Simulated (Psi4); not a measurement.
# CH4InN (SMILES C=[N][InH2]) at B2PLYP/def2-SVP (core potential, density fitting for correlation)

What is the vertical singlet–triplet gap of CH4InN at B2PLYP/def2-SVP (core potential, density fitting for correlation)? 

The results are computed with Psi4 1.11.

1 further run of the same task is left out (set aside as unsound or not needed).

### Step 1. Starting point

CH4InN: 7 atoms, total charge 0, spin state singlet. As SMILES, `C=[N][InH2]`. Geometry: a GFN2-xTB relaxation, a rough one for these elements and not checked as a minimum.

Bond lengths: C1–N2 1.245 Å, N2–In3 2.150 Å, C1–H4 1.089 Å, C1–H5 1.113 Å, In3–H6 1.759 Å, In3–H7 1.754 Å. Angles: C1–N2–In3 110.1°, N2–C1–H4 120.2°, N2–C1–H5 124.6°, N2–In3–H6 107.3°, N2–In3–H7 128.6°, H4–C1–H5 115.2°, H6–In3–H7 124.0°.

### Step 2. A single-point energy at B2PLYP/def2-SVP (core potential, density fitting for correlation)

calc.inp

```
memory 1600 mb

molecule m {
  0 1
  C     -1.185940    -0.224940    -0.739030
  N     -0.064060    -0.750280    -0.865500
  In     1.297900     0.052580     0.591390
  H     -2.003450    -0.515420    -1.397340
  H     -1.440370     0.548940     0.019490
  H      0.411540     1.240190     1.538240
  H      2.984380    -0.351060     0.852730
  symmetry c1
  no_reorient
  no_com
}

set basis def2-SVP
set puream true
set e_convergence 1e-09
set d_convergence 1e-08
set scf_type pk
set dft_radial_points 99
set dft_spherical_points 590
set num_frozen_docc 6

energy('b2plyp')
print_variables()
```

Run with:

```sh
$ psi4 calc.inp calc.out -n 1
```

calc.out:

```text
[...]
    !!!  WARNING: ECP capability is in beta. Please check occupations closely.  !!!
[...]
  Running in c1 symmetry.
[...]
  Nuclear repulsion =  111.322679088715248
[...]
  Multiplicity = 1
[...]
  Nalpha       = 19
  Nbeta        = 19
[...]
    Number of basis functions: 74
[...]
   @RKS iter   1:  -284.56459033485339   -1.30802e+00   7.80177e-03 ADIIS/DIIS
[...]
   @RKS iter  11:  -284.73827797873287   -6.30962e-12   6.71965e-09 DIIS
[...]
    Orbital Energies [Eh]
    ---------------------
    Doubly Occupied:
       1A    -14.818420     2A    -10.662079     3A     -4.979001
       4A     -3.327386     5A     -3.316600     6A     -3.315738
       7A     -0.996517     8A     -0.888991     9A     -0.883753
      10A     -0.882793    11A     -0.878804    12A     -0.876372
      13A     -0.656128    14A     -0.542656    15A     -0.477786
      16A     -0.418049    17A     -0.375248    18A     -0.344097
      19A     -0.268782
[...]
  @RKS Final Energy:  -284.73827797873287
   => Energetics <=
    Nuclear Repulsion Energy =            111.3226790887152475
    One-Electron Energy =                -683.8896821792574201
    Two-Electron Energy =                 302.4699333387746947
    DFT Exchange-Correlation Energy =     -14.6412082269654249
    Empirical Dispersion Energy =           0.0000000000000000
    VV10 Nonlocal Energy =                  0.0000000000000000
    Total Energy =                       -284.7382779787328673
[...]
 Multipole Moments:
 ------------------------------------------------------------------------------------
     Multipole            Electronic (a.u.)      Nuclear  (a.u.)        Total (a.u.)
 ------------------------------------------------------------------------------------
 L = 1.  Multiply by 2.5417464519 to convert [e a0] to [Debye]
 Dipole X            :        -37.0402240           37.1216666            0.0814426
 Dipole Y            :          8.9957885           -8.6450624            0.3507262
 Dipole Z            :         -5.1306706            5.5550956            0.4244250
 Magnitude           :                                                    0.5565774
[...]
```

Wall time 15 s (1 thread of Intel Xeon Platinum 8259CL at 2.50GHz (Skylake/Cascade Lake), shared host); peak memory 0.98 GiB.

### Step 3. The triplet, same level

ch4inn.in

```
memory 1.6 GB

molecule mol {
  0 3
  C
  N 1 R2
  In 2 R3 1 A3
  H 1 R4 2 A4 3 D4
  H 1 R5 4 A5 2 D5
  H 3 R6 2 A6 1 D6
  H 3 R7 6 A7 5 D7

  R2 = 1.245227
  R3 = 2.149895
  A3 = 110.14363
  R4 = 1.08907
  A4 = 120.15726
  D4 = -179.91452
  R5 = 1.113094
  A5 = 115.19966
  D5 = -179.99812
  R6 = 1.758572
  A6 = 107.3231
  D6 = -0.36619
  R7 = 1.753693
  A7 = 124.04925
  D7 = -179.56406
  units angstrom
  symmetry c1
}

set {
  reference uks
  puream true
  e_convergence 1e-09
  d_convergence 1e-08
  scf_type pk
  dft_radial_points 99
  dft_spherical_points 590
  num_frozen_docc 6
  maxiter 200
}

e_tot = energy("b2plyp/def2-SVP")
```

Run with:

```sh
$ psi4 -i ch4inn.in -o ch4inn.out -n 1
```

ch4inn.out:

```text
[...]
    !!!  WARNING: ECP capability is in beta. Please check occupations closely.  !!!
[...]
  Running in c1 symmetry.
[...]
  Nuclear repulsion =  111.322684500379253
[...]
  Multiplicity = 3
[...]
  Nalpha       = 20
  Nbeta        = 18
[...]
    Number of basis functions: 74
[...]
   @UKS iter   1:  -284.41551119108084   -1.20434e+00   7.72635e-03 ADIIS/DIIS
[...]
   @UKS iter  19:  -284.63203608633376   -1.53477e-12   5.15685e-09 DIIS
[...]
   @S^2 Observed:                2.010364569E+00
[...]
    Orbital Energies [Eh]
    ---------------------
    Alpha Occupied:
       1A    -14.928656     2A    -10.683087     3A     -4.968792
       4A     -3.311576     5A     -3.311212     6A     -3.305897
       7A     -1.086090     8A     -0.878279     9A     -0.873520
      10A     -0.873082    11A     -0.872077    12A     -0.867493
      13A     -0.719839    14A     -0.610841    15A     -0.541089
      16A     -0.461935    17A     -0.446101    18A     -0.381819
      19A     -0.336553    20A     -0.146256
    Alpha Virtual:
      21A     -0.016373    22A      0.015423    23A      0.079580
      24A      0.108426    25A      0.143145    26A      0.171639
[...]
  @UKS Final Energy:  -284.63203608633376
   => Energetics <=
    Nuclear Repulsion Energy =            111.3226845003792533
    One-Electron Energy =                -683.1495973547432641
    Two-Electron Energy =                 301.8042337549242689
    DFT Exchange-Correlation Energy =     -14.6093569868940811
    Empirical Dispersion Energy =           0.0000000000000000
    VV10 Nonlocal Energy =                  0.0000000000000000
    Total Energy =                       -284.6320360863337555
[...]
 Multipole Moments:
 ------------------------------------------------------------------------------------
     Multipole            Electronic (a.u.)      Nuclear  (a.u.)        Total (a.u.)
 ------------------------------------------------------------------------------------
 L = 1.  Multiply by 2.5417464519 to convert [e a0] to [Debye]
 Dipole X            :          0.0000450            0.0029441            0.0029891
 Dipole Y            :        -26.3562917           26.9696681            0.6133765
 Dipole Z            :         21.2928412          -22.1555996           -0.8627583
 Magnitude           :                                                    1.0585800
[...]
```

It took 35 s on 1 thread of Intel Xeon Platinum 8259CL at 2.50GHz (Skylake/Cascade Lake), shared host; peak memory 0.98 GiB.

### Step 4. Results

At B2PLYP/def2-SVP (core potential, density fitting for correlation), 6 core orbitals frozen:

```
                                                         quantity          value
                                            singlet: total energy  -284.87019 Eh
                       singlet: HOMO energy (SCF part's orbitals)       -7.31 eV
                       singlet: LUMO energy (SCF part's orbitals)       -0.89 eV
                     singlet: HOMO–LUMO gap (SCF part's orbitals)        6.43 eV
                                            triplet: total energy  -284.75836 Eh
triplet: HOMO energy (SCF part's orbitals) (highest over α and β)       -3.98 eV
 triplet: LUMO energy (SCF part's orbitals) (lowest over α and β)       -2.72 eV
                                                    triplet: ⟨S²⟩          2.010
                 vertical energy of the triplet above the singlet       3.043 eV
```

In words: At this shape the triplet lies 3.04 eV (294 kJ/mol) above the singlet.
